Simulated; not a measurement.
# AlF₃H₂O₂: a reaction over two bond lengths, part 2 of 3

How does the energy of AlF₃H₂O₂ change over two coordinates at once? A grid of runs gives the map.

RKS r2SCAN-D4/def2-SVP. Earlier steps stand in the parts before.

**3. The run at (0.819 Å, 1.821 Å)**

input.yaml reads:

```yaml
crystal:
  periodic: [false, false, false]
  atoms:
    - { symbol: Al, position_ang: [-0.880517, 0.200274, -0.214656] }
    - { symbol: F, position_ang: [-0.277378, -1.431959, 0.322075] }
    - { symbol: F, position_ang: [-1.211518, 0.203252, -1.833562] }
    - { symbol: F, position_ang: [-1.921194, 0.814634, 0.904638] }
    - { symbol: H, position_ang: [0.45271, -1.184737, 0.598866] }
    - { symbol: O, position_ang: [1.480282, -0.285158, 0.88653] }
    - { symbol: O, position_ang: [0.860964, 0.775056, 0.028688] }
    - { symbol: H, position_ang: [1.496753, 0.908539, -0.692578] }
basis:
  gaussian: { orbitals: def2-SVP }
hamiltonian:
  xc: r2scan
  dispersion: d4
output:
  forces: true
relax:
  f_tol: 0.02
  max_steps: 50
  escape_saddle: false
  constraints: [{ distance: [1, 4] }, { distance: [0, 1] }]
scf:
  lower_state_search: "off"
```

Launch:

```bash
$ dft run input.yaml --threads 1 --pin off --max-ram 2560MiB --backend cpu --events-out ev --progress --plain --runs-dir out
```

Output:

```text
Warning: RAYON_NUM_THREADS=1 ignored (pool sized by the plan → 1); use --threads N
The last accepted step is kept in <dir> (removed where the run ends without a failure and the disk answers)
Engine: dft, aarch64-unknown-linux-gnu
Functional definition: r2SCAN
  parameter k0 = 0.174
  parameter k1 = 0.065
  parameter a1 = 4.9479
  exchange = r2scan_x(k0 = k0, k1 = k1, a1 = a1)
  correlation = r2scan_c
these checks for a lower state are left out or cut short: stability, starts, cluster_reference, orbital_swaps, neighbouring_geometries, increment
1039 factors; their error is unknown
mean field evaluation 1: about -18851.1228 eV, gradient 6.5e1 eV
mean field evaluation 2: about -18840.7683 eV, gradient 1.0e2 eV
mean field evaluation 4: about -18857.8744 eV, gradient 4.1e0 eV
mean field evaluation 8: about -18857.8528 eV, gradient 1.2e-1 eV
mean field evaluation 16: about -18857.8529 eV, gradient 1.8e-5 eV
mean field -18857.85285641 eV, -693.0133101613 hartree, gradient 2.2e-6 eV, S^2 0.000000; 0 other end points of the search recorded, 0 dependent functions left out
the calculation of the forces begins
reference -18857.85286852 eV, -693.0133106064 hartree; 29, 29 occupied and 69, 69 virtual orbitals, 1039 factors
relax step   1: F+E_penalty+E_count = -18857.88576596 eV  Δ(F+E_penalty+E_count) = +0.000e0 eV  max|allowed force component| = 7.458e-1 eV/Å  Δτ_max = 0.0000 Å  (16 SCF iters, accepted)
  distance F 1 - H 4 held at 0.819000 Å   reaction = -1.5423e1 eV/Å
  distance Al 0 - F 1 held at 1.821000 Å   reaction = -5.1624e-1 eV/Å
these checks for a lower state are left out or cut short: stability, starts, cluster_reference, orbital_swaps, neighbouring_geometries, increment
1039 factors; their error is unknown
mean field -18857.90402797 eV, -693.0151906814 hartree, gradient 1.4e-6 eV, S^2 0.000000; 0 other end points of the search recorded, 0 dependent functions left out
the calculation of the forces begins
reference -18857.90404009 eV, -693.0151911268 hartree; 29, 29 occupied and 69, 69 virtual orbitals, 1039 factors
relax step   2: F+E_penalty+E_count = -18857.93695049 eV  Δ(F+E_penalty+E_count) = -5.118e-2 eV  max|allowed force component| = 4.205e-1 eV/Å  Δτ_max = 0.0295 Å  (21 SCF iters, accepted)
  distance F 1 - H 4 held at 0.819000 Å   reaction = -1.4941e1 eV/Å
  distance Al 0 - F 1 held at 1.821000 Å   reaction = -5.5088e-1 eV/Å
these checks for a lower state are left out or cut short: stability, starts, cluster_reference, orbital_swaps, neighbouring_geometries, increment
1039 factors; their error is unknown
mean field evaluation 32: about -18857.9434 eV, gradient 1.8e-6 eV
mean field -18857.94340340 eV, -693.0166377018 hartree, gradient 1.8e-6 eV, S^2 0.000000; 0 other end points of the search recorded, 0 dependent functions left out
the calculation of the forces begins
reference -18857.94341554 eV, -693.0166381481 hartree; 29, 29 occupied and 69, 69 virtual orbitals, 1039 factors
relax step   3: F+E_penalty+E_count = -18857.97638985 eV  Δ(F+E_penalty+E_count) = -3.944e-2 eV  max|allowed force component| = 1.635e-1 eV/Å  Δτ_max = 0.0580 Å  (19 SCF iters, accepted)
  distance F 1 - H 4 held at 0.819000 Å   reaction = -1.4225e1 eV/Å
  distance Al 0 - F 1 held at 1.821000 Å   reaction = -6.5613e-1 eV/Å
these checks for a lower state are left out or cut short: stability, starts, cluster_reference, orbital_swaps, neighbouring_geometries, increment
1039 factors; their error is unknown
mean field -18857.94921790 eV, -693.0168513808 hartree, gradient 9.4e-7 eV, S^2 0.000000; 0 other end points of the search recorded, 0 dependent functions left out
the calculation of the forces begins
reference -18857.94923013 eV, -693.0168518300 hartree; 29, 29 occupied and 69, 69 virtual orbitals, 1039 factors
relax step   4: F+E_penalty+E_count = -18857.98238731 eV  Δ(F+E_penalty+E_count) = -5.997e-3 eV  max|allowed force component| = 1.345e0 eV/Å  Δτ_max = 0.1961 Å  (26 SCF iters, accepted)
  distance F 1 - H 4 held at 0.819000 Å   reaction = -1.3615e1 eV/Å
  distance Al 0 - F 1 held at 1.821000 Å   reaction = -9.0026e-1 eV/Å
these checks for a lower state are left out or cut short: stability, starts, cluster_reference, orbital_swaps, neighbouring_geometries, increment
1039 factors; their error is unknown
mean field -18857.99818057 eV, -693.0186507258 hartree, gradient 9.5e-7 eV, S^2 0.000000; 0 other end points of the search recorded, 0 dependent functions left out
the calculation of the forces begins
reference -18857.99819285 eV, -693.0186511770 hartree; 29, 29 occupied and 69, 69 virtual orbitals, 1039 factors
relax step   5: F+E_penalty+E_count = -18858.03147640 eV  Δ(F+E_penalty+E_count) = -4.909e-2 eV  max|allowed force component| = 9.578e-1 eV/Å  Δτ_max = 0.1969 Å  (26 SCF iters, accepted)
  distance F 1 - H 4 held at 0.819000 Å   reaction = -1.2791e1 eV/Å
  distance Al 0 - F 1 held at 1.821000 Å   reaction = -1.0797e0 eV/Å
these checks for a lower state are left out or cut short: stability, starts, cluster_reference, orbital_swaps, neighbouring_geometries, increment
1039 factors; their error is unknown
mean field -18858.06607899 eV, -693.0211459467 hartree, gradient 8.4e-7 eV, S^2 0.000000; 0 other end points of the search recorded, 0 dependent functions left out
the calculation of the forces begins
reference -18858.06609133 eV, -693.0211464003 hartree; 29, 29 occupied and 69, 69 virtual orbitals, 1039 factors
relax step   6: F+E_penalty+E_count = -18858.09943535 eV  Δ(F+E_penalty+E_count) = -6.796e-2 eV  max|allowed force component| = 1.322e0 eV/Å  Δτ_max = 0.1245 Å  (27 SCF iters, accepted)
  distance F 1 - H 4 held at 0.819000 Å   reaction = -1.2302e1 eV/Å
  distance Al 0 - F 1 held at 1.821000 Å   reaction = -1.1939e0 eV/Å
these checks for a lower state are left out or cut short: stability, starts, cluster_reference, orbital_swaps, neighbouring_geometries, increment
1039 factors; their error is unknown
mean field evaluation 64: about -18858.2664 eV, gradient 3.0e-6 eV
mean field -18858.26642950 eV, -693.0285086920 hartree, gradient 3.0e-6 eV, S^2 0.000000; 0 other end points of the search recorded, 0 dependent functions left out
the calculation of the forces begins
reference -18858.26644208 eV, -693.0285091543 hartree; 29, 29 occupied and 69, 69 virtual orbitals, 1039 factors
relax step   7: F+E_penalty+E_count = -18858.29983848 eV  Δ(F+E_penalty+E_count) = -2.004e-1 eV  max|allowed force component| = 1.470e0 eV/Å  Δτ_max = 0.1925 Å  (25 SCF iters, accepted)
  distance F 1 - H 4 held at 0.819000 Å   reaction = -1.1563e1 eV/Å
  distance Al 0 - F 1 held at 1.821000 Å   reaction = -1.5673e0 eV/Å
these checks for a lower state are left out or cut short: stability, starts, cluster_reference, orbital_swaps, neighbouring_geometries, increment
1039 factors; their error is unknown
mean field -18858.19894219 eV, -693.0260285793 hartree, gradient 7.3e-7 eV, S^2 0.000000; 0 other end points of the search recorded, 0 dependent functions left out
the calculation of the forces begins
reference -18858.19895507 eV, -693.0260290525 hartree; 29, 29 occupied and 69, 69 virtual orbitals, 1039 factors
relax step   8: F+E_penalty+E_count = -18858.23232535 eV  Δ(F+E_penalty+E_count) = +6.751e-2 eV  max|allowed force component| = 2.853e0 eV/Å  Δτ_max = 0.1948 Å  (26 SCF iters, rejected (line search))
  distance F 1 - H 4 held at 0.819000 Å   reaction = -1.0709e1 eV/Å
  distance Al 0 - F 1 held at 1.821000 Å   reaction = -2.2282e0 eV/Å
these checks for a lower state are left out or cut short: stability, starts, cluster_reference, orbital_swaps, neighbouring_geometries, increment
1039 factors; their error is unknown
mean field -18858.43264012 eV, -693.0346168195 hartree, gradient 3.1e-6 eV, S^2 0.000000; 0 other end points of the search recorded, 0 dependent functions left out
the calculation of the forces begins
reference -18858.43265279 eV, -693.0346172852 hartree; 29, 29 occupied and 69, 69 virtual orbitals, 1039 factors
relax step   9: F+E_penalty+E_count = -18858.46599320 eV  Δ(F+E_penalty+E_count) = -1.662e-1 eV  max|allowed force component| = 1.132e0 eV/Å  Δτ_max = 0.0974 Å  (19 SCF iters, accepted)
  distance F 1 - H 4 held at 0.819000 Å   reaction = -1.1115e1 eV/Å
  distance Al 0 - F 1 held at 1.821000 Å   reaction = -1.7631e0 eV/Å
these checks for a lower state are left out or cut short: stability, starts, cluster_reference, orbital_swaps, neighbouring_geometries, increment
1039 factors; their error is unknown
mean field -18858.56069942 eV, -693.0393229120 hartree, gradient 2.9e-6 eV, S^2 0.000000; 0 other end points of the search recorded, 0 dependent functions left out
the calculation of the forces begins
reference -18858.56071216 eV, -693.0393233802 hartree; 29, 29 occupied and 69, 69 virtual orbitals, 1039 factors
relax step  10: F+E_penalty+E_count = -18858.59397631 eV  Δ(F+E_penalty+E_count) = -1.280e-1 eV  max|allowed force component| = 5.299e-1 eV/Å  Δτ_max = 0.0978 Å  (18 SCF iters, accepted)
  distance F 1 - H 4 held at 0.819000 Å   reaction = -1.0770e1 eV/Å
  distance Al 0 - F 1 held at 1.821000 Å   reaction = -1.9853e0 eV/Å
these checks for a lower state are left out or cut short: stability, starts, cluster_reference, orbital_swaps, neighbouring_geometries, increment
1039 factors; their error is unknown
mean field -18858.64821809 eV, -693.0425391640 hartree, gradient 2.3e-6 eV, S^2 0.000000; 0 other end points of the search recorded, 0 dependent functions left out
the calculation of the forces begins
reference -18858.64823084 eV, -693.0425396326 hartree; 29, 29 occupied and 69, 69 virtual orbitals, 1039 factors
relax step  11: F+E_penalty+E_count = -18858.68133846 eV  Δ(F+E_penalty+E_count) = -8.736e-2 eV  max|allowed force component| = 9.125e-1 eV/Å  Δτ_max = 0.1484 Å  (25 SCF iters, accepted)
  distance F 1 - H 4 held at 0.819000 Å   reaction = -1.0510e1 eV/Å
  distance Al 0 - F 1 held at 1.821000 Å   reaction = -2.0783e0 eV/Å
these checks for a lower state are left out or cut short: stability, starts, cluster_reference, orbital_swaps, neighbouring_geometries, increment
1039 factors; their error is unknown
mean field evaluation 96: about -18858.7395 eV, gradient 7.0e-1 eV
mean field -18858.69523423 eV, -693.0442669750 hartree, gradient 2.4e-6 eV, S^2 0.000000; 0 other end points of the search recorded, 0 dependent functions left out
the calculation of the forces begins
reference -18858.69524692 eV, -693.0442674415 hartree; 29, 29 occupied and 69, 69 virtual orbitals, 1039 factors
relax step  12: F+E_penalty+E_count = -18858.72813013 eV  Δ(F+E_penalty+E_count) = -4.679e-2 eV  max|allowed force component| = 2.279e0 eV/Å  Δτ_max = 0.1967 Å  (25 SCF iters, accepted)
  distance F 1 - H 4 held at 0.819000 Å   reaction = -1.0429e1 eV/Å
  distance Al 0 - F 1 held at 1.821000 Å   reaction = -2.0559e0 eV/Å
these checks for a lower state are left out or cut short: stability, starts, cluster_reference, orbital_swaps, neighbouring_geometries, increment
1039 factors; their error is unknown
mean field -18858.82425340 eV, -693.0490083422 hartree, gradient 2.8e-6 eV, S^2 0.000000; 0 other end points of the search recorded, 0 dependent functions left out
the calculation of the forces begins
reference -18858.82426610 eV, -693.0490088088 hartree; 29, 29 occupied and 69, 69 virtual orbitals, 1039 factors
relax step  13: F+E_penalty+E_count = -18858.85717948 eV  Δ(F+E_penalty+E_count) = -1.290e-1 eV  max|allowed force component| = 7.033e-1 eV/Å  Δτ_max = 0.1995 Å  (25 SCF iters, accepted)
  distance F 1 - H 4 held at 0.819000 Å   reaction = -1.0410e1 eV/Å
  distance Al 0 - F 1 held at 1.821000 Å   reaction = -2.0959e0 eV/Å
these checks for a lower state are left out or cut short: stability, starts, cluster_reference, orbital_swaps, neighbouring_geometries, increment
1039 factors; their error is unknown
mean field -18858.80276668 eV, -693.0482187199 hartree, gradient 2.7e-6 eV, S^2 0.000000; 0 other end points of the search recorded, 0 dependent functions left out
the calculation of the forces begins
reference -18858.80277939 eV, -693.0482191868 hartree; 29, 29 occupied and 69, 69 virtual orbitals, 1039 factors
relax step  14: F+E_penalty+E_count = -18858.83591339 eV  Δ(F+E_penalty+E_count) = +2.127e-2 eV  max|allowed force component| = 1.804e0 eV/Å  Δτ_max = 0.1968 Å  (25 SCF iters, rejected (line search))
  distance F 1 - H 4 held at 0.819000 Å   reaction = -1.0344e1 eV/Å
  distance Al 0 - F 1 held at 1.821000 Å   reaction = -1.9914e0 eV/Å
these checks for a lower state are left out or cut short: stability, starts, cluster_reference, orbital_swaps, neighbouring_geometries, increment
1039 factors; their error is unknown
mean field -18858.86642519 eV, -693.0505581271 hartree, gradient 1.8e-6 eV, S^2 0.000000; 0 other end points of the search recorded, 0 dependent functions left out
the calculation of the forces begins
reference -18858.86643792 eV, -693.0505585948 hartree; 29, 29 occupied and 69, 69 virtual orbitals, 1039 factors
relax step  15: F+E_penalty+E_count = -18858.89947214 eV  Δ(F+E_penalty+E_count) = -4.229e-2 eV  max|allowed force component| = 4.073e-1 eV/Å  Δτ_max = 0.0988 Å  (19 SCF iters, accepted)
  distance F 1 - H 4 held at 0.819000 Å   reaction = -1.0207e1 eV/Å
  distance Al 0 - F 1 held at 1.821000 Å   reaction = -1.9250e0 eV/Å
these checks for a lower state are left out or cut short: stability, starts, cluster_reference, orbital_swaps, neighbouring_geometries, increment
1039 factors; their error is unknown
mean field evaluation 128: about -18858.8783 eV, gradient 8.8e-2 eV
mean field -18858.87831987 eV, -693.0509952484 hartree, gradient 7.1e-7 eV, S^2 0.000000; 0 other end points of the search recorded, 0 dependent functions left out
the calculation of the forces begins
reference -18858.87833258 eV, -693.0509957156 hartree; 29, 29 occupied and 69, 69 virtual orbitals, 1039 factors
relax step  16: F+E_penalty+E_count = -18858.91139098 eV  Δ(F+E_penalty+E_count) = -1.192e-2 eV  max|allowed force component| = 2.042e-1 eV/Å  Δτ_max = 0.0530 Å  (19 SCF iters, accepted)
  distance F 1 - H 4 held at 0.819000 Å   reaction = -1.0229e1 eV/Å
  distance Al 0 - F 1 held at 1.821000 Å   reaction = -1.9311e0 eV/Å
these checks for a lower state are left out or cut short: stability, starts, cluster_reference, orbital_swaps, neighbouring_geometries, increment
1039 factors; their error is unknown
mean field -18858.88002096 eV, -693.0510577622 hartree, gradient 2.2e-6 eV, S^2 0.000000; 0 other end points of the search recorded, 0 dependent functions left out
the calculation of the forces begins
reference -18858.88003366 eV, -693.0510582291 hartree; 29, 29 occupied and 69, 69 virtual orbitals, 1039 factors
relax step  17: F+E_penalty+E_count = -18858.91309245 eV  Δ(F+E_penalty+E_count) = -1.701e-3 eV  max|allowed force component| = 1.332e-1 eV/Å  Δτ_max = 0.0458 Å  (19 SCF iters, accepted)
  distance F 1 - H 4 held at 0.819000 Å   reaction = -1.0221e1 eV/Å
  distance Al 0 - F 1 held at 1.821000 Å   reaction = -1.9249e0 eV/Å
these checks for a lower state are left out or cut short: stability, starts, cluster_reference, orbital_swaps, neighbouring_geometries, increment
1039 factors; their error is unknown
mean field -18858.88172443 eV, -693.0511203636 hartree, gradient 2.6e-6 eV, S^2 0.000000; 0 other end points of the search recorded, 0 dependent functions left out
the calculation of the forces begins
reference -18858.88173714 eV, -693.0511208308 hartree; 29, 29 occupied and 69, 69 virtual orbitals, 1039 factors
relax step  18: F+E_penalty+E_count = -18858.91480640 eV  Δ(F+E_penalty+E_count) = -1.714e-3 eV  max|allowed force component| = 9.653e-2 eV/Å  Δτ_max = 0.0333 Å  (19 SCF iters, accepted)
  distance F 1 - H 4 held at 0.819000 Å   reaction = -1.0216e1 eV/Å
  distance Al 0 - F 1 held at 1.821000 Å   reaction = -1.9074e0 eV/Å
these checks for a lower state are left out or cut short: stability, starts, cluster_reference, orbital_swaps, neighbouring_geometries, increment
1039 factors; their error is unknown
mean field -18858.88208852 eV, -693.0511337438 hartree, gradient 2.2e-6 eV, S^2 0.000000; 0 other end points of the search recorded, 0 dependent functions left out
the calculation of the forces begins
reference -18858.88210124 eV, -693.0511342111 hartree; 29, 29 occupied and 69, 69 virtual orbitals, 1039 factors
relax step  19: F+E_penalty+E_count = -18858.91516317 eV  Δ(F+E_penalty+E_count) = -3.568e-4 eV  max|allowed force component| = 3.500e-2 eV/Å  Δτ_max = 0.0127 Å  (20 SCF iters, accepted)
  distance F 1 - H 4 held at 0.819000 Å   reaction = -1.0220e1 eV/Å
  distance Al 0 - F 1 held at 1.821000 Å   reaction = -1.9086e0 eV/Å
these checks for a lower state are left out or cut short: stability, starts, cluster_reference, orbital_swaps, neighbouring_geometries, increment
1039 factors; their error is unknown
mean field evaluation 160: about -18858.8822 eV, gradient 2.1e-6 eV
mean field -18858.88216767 eV, -693.0511366524 hartree, gradient 2.1e-6 eV, S^2 0.000000; 0 other end points of the search recorded, 0 dependent functions left out
the calculation of the forces begins
reference -18858.88218039 eV, -693.0511371197 hartree; 29, 29 occupied and 69, 69 virtual orbitals, 1039 factors
relax step  20: F+E_penalty+E_count = -18858.91524051 eV  Δ(F+E_penalty+E_count) = -7.734e-5 eV  max|allowed force component| = 5.991e-3 eV/Å  Δτ_max = 0.0060 Å  (21 SCF iters, accepted)
  distance F 1 - H 4 held at 0.819000 Å   reaction = -1.0219e1 eV/Å
  distance Al 0 - F 1 held at 1.821000 Å   reaction = -1.9115e0 eV/Å
Total energy: -18858.91525323 eV, -693.0523525242 hartree
Atom 0 at    -0.490167     0.118651    -0.030064 Å, force     0.270059     1.833766    -0.473801 eV/Å
Atom 1 at    -0.748572    -1.626193     0.422471 Å, force    -8.319851     3.520914    -2.837104 eV/Å
Atom 2 at    -0.806542    -0.035896    -1.658203 Å, force    -0.000394    -0.001118    -0.005142 eV/Å
Atom 3 at    -1.651964     0.749607     0.973682 Å, force    -0.004275     0.000508     0.003316 eV/Å
Atom 4 at    -0.103322    -2.055053     0.687973 Å, force     8.049449    -5.354330     3.313193 eV/Å
Atom 5 at     1.220096     0.001511     0.455760 Å, force     0.003705     0.003660    -0.003017 eV/Å
Atom 6 at     1.031909     1.422237    -0.013104 Å, force    -0.002827    -0.000754     0.005991 eV/Å
Atom 7 at     1.548664     1.425037    -0.838513 Å, force     0.004134    -0.002647    -0.003435 eV/Å
Dipole moment:     0.457086    -0.659358    -0.005946 e Å
Checks for a lower state left out: stability, starts, cluster_reference, orbital_swaps, neighbouring_geometries, increment
```

Run time: 68 s. Hardware: 1 thread of Arm Neoverse V2, shared host; peak memory 0.13 GiB.

Along the way: (the energy doesn't fall at every step)

| step | energy from step 1 (eV) | largest force component (eV/Å) |
| --- | --- | --- |
| 1 | 0.0000 | 0.7458 |
| 2 | -0.0512 | 0.4205 |
| 3 | -0.0906 | 0.1635 |
| 4 | -0.0966 | 1.3446 |
| 5 | -0.1457 | 0.9578 |
| 6 | -0.2137 | 1.3217 |
| 7 | -0.4141 | 1.4702 |
| 8 | -0.3466 | 2.8529 |
| 9 | -0.5802 | 1.1318 |
| 10 | -0.7082 | 0.5299 |
| 11 | -0.7956 | 0.9125 |
| 12 | -0.8424 | 2.2795 |
| 13 | -0.9714 | 0.7033 |
| 14 | -0.9501 | 1.8037 |
| 15 | -1.0137 | 0.4073 |
| 16 | -1.0256 | 0.2042 |
| 17 | -1.0273 | 0.1332 |
| 18 | -1.0290 | 0.0965 |
| 19 | -1.0294 | 0.0350 |
| 20 | -1.0295 | 0.0060 |


| bond | before (Å) | after (Å) | change (Å) |
| --- | --- | --- | --- |
| Al1–O6 | 2.650 | 1.782 | -0.868 |
| Al1–O7 | 1.850 | 2.004 | +0.154 |
| Al1–F3 | 1.652 | 1.666 | +0.013 |
| Al1–F4 | 1.647 | 1.660 | +0.013 |
| O7–H8 | 0.971 | 0.974 | +0.003 |
| Al1–F2 | 1.821 | 1.821 | +0.000 |
| F2–H5 | 0.819 | 0.819 | +0.000 |

On the map this point reads 35 kJ/mol.

**4. Grid point (1.774 Å, 1.629 Å)**

input.yaml reads:

```yaml
crystal:
  periodic: [false, false, false]
  atoms:
    - { symbol: Al, position_ang: [-1.002434, 0.067083, -0.180763] }
    - { symbol: F, position_ang: [-0.67607, -1.45396, 0.30251] }
    - { symbol: F, position_ang: [-1.062517, 0.304178, -1.823366] }
    - { symbol: F, position_ang: [-2.014522, 0.918366, 0.811379] }
    - { symbol: H, position_ang: [0.998465, -1.051477, 0.72797] }
    - { symbol: O, position_ang: [1.601754, -0.369608, 0.74139] }
    - { symbol: O, position_ang: [0.829763, 0.696512, 0.119342] }
    - { symbol: H, position_ang: [1.325665, 0.888806, -0.69846] }
basis:
  gaussian: { orbitals: def2-SVP }
hamiltonian:
  xc: r2scan
  dispersion: d4
output:
  forces: true
relax:
  f_tol: 0.02
  max_steps: 50
  escape_saddle: false
  constraints: [{ distance: [1, 4] }, { distance: [0, 1] }]
scf:
  lower_state_search: "off"
```

Launch:

```bash
$ dft run input.yaml --threads 1 --pin off --max-ram 2560MiB --backend cpu --events-out ev --progress --plain --runs-dir out
```


```text
Warning: RAYON_NUM_THREADS=1 ignored (pool sized by the plan → 1); use --threads N
[...]
Functional definition: r2SCAN
[...]
1039 factors; their error is unknown
[...]
mean field -18860.40069134 eV, -693.1069413679 hartree, gradient 4.0e-6 eV, S^2 0.000000; 0 other end points of the search recorded, 0 dependent functions left out
[...]
reference -18860.40070363 eV, -693.1069418195 hartree; 29, 29 occupied and 69, 69 virtual orbitals, 1039 factors
[...]
Atom 4 at     1.011381    -1.080348     0.746805 Å, force     0.009387     0.003742     0.002140 eV/Å
Atom 5 at     1.632131    -0.310014     0.783145 Å, force     0.000958     0.000717     0.000337 eV/Å
Atom 6 at     0.814363     0.672837     0.103186 Å, force    -0.001850    -0.001655     0.005688 eV/Å
Atom 7 at     1.288319     0.831252    -0.735493 Å, force     0.001766    -0.000086    -0.004688 eV/Å
Dipole moment:     0.606319    -0.068143    -0.150343 e Å
Checks for a lower state left out: stability, starts, cluster_reference, orbital_swaps, neighbouring_geometries, increment
```

It took 25 s on 1 thread of Arm Neoverse V2, shared host; peak memory 0.12 GiB.

That is −130 kJ/mol from the zero.

[end of part 2 of 3]
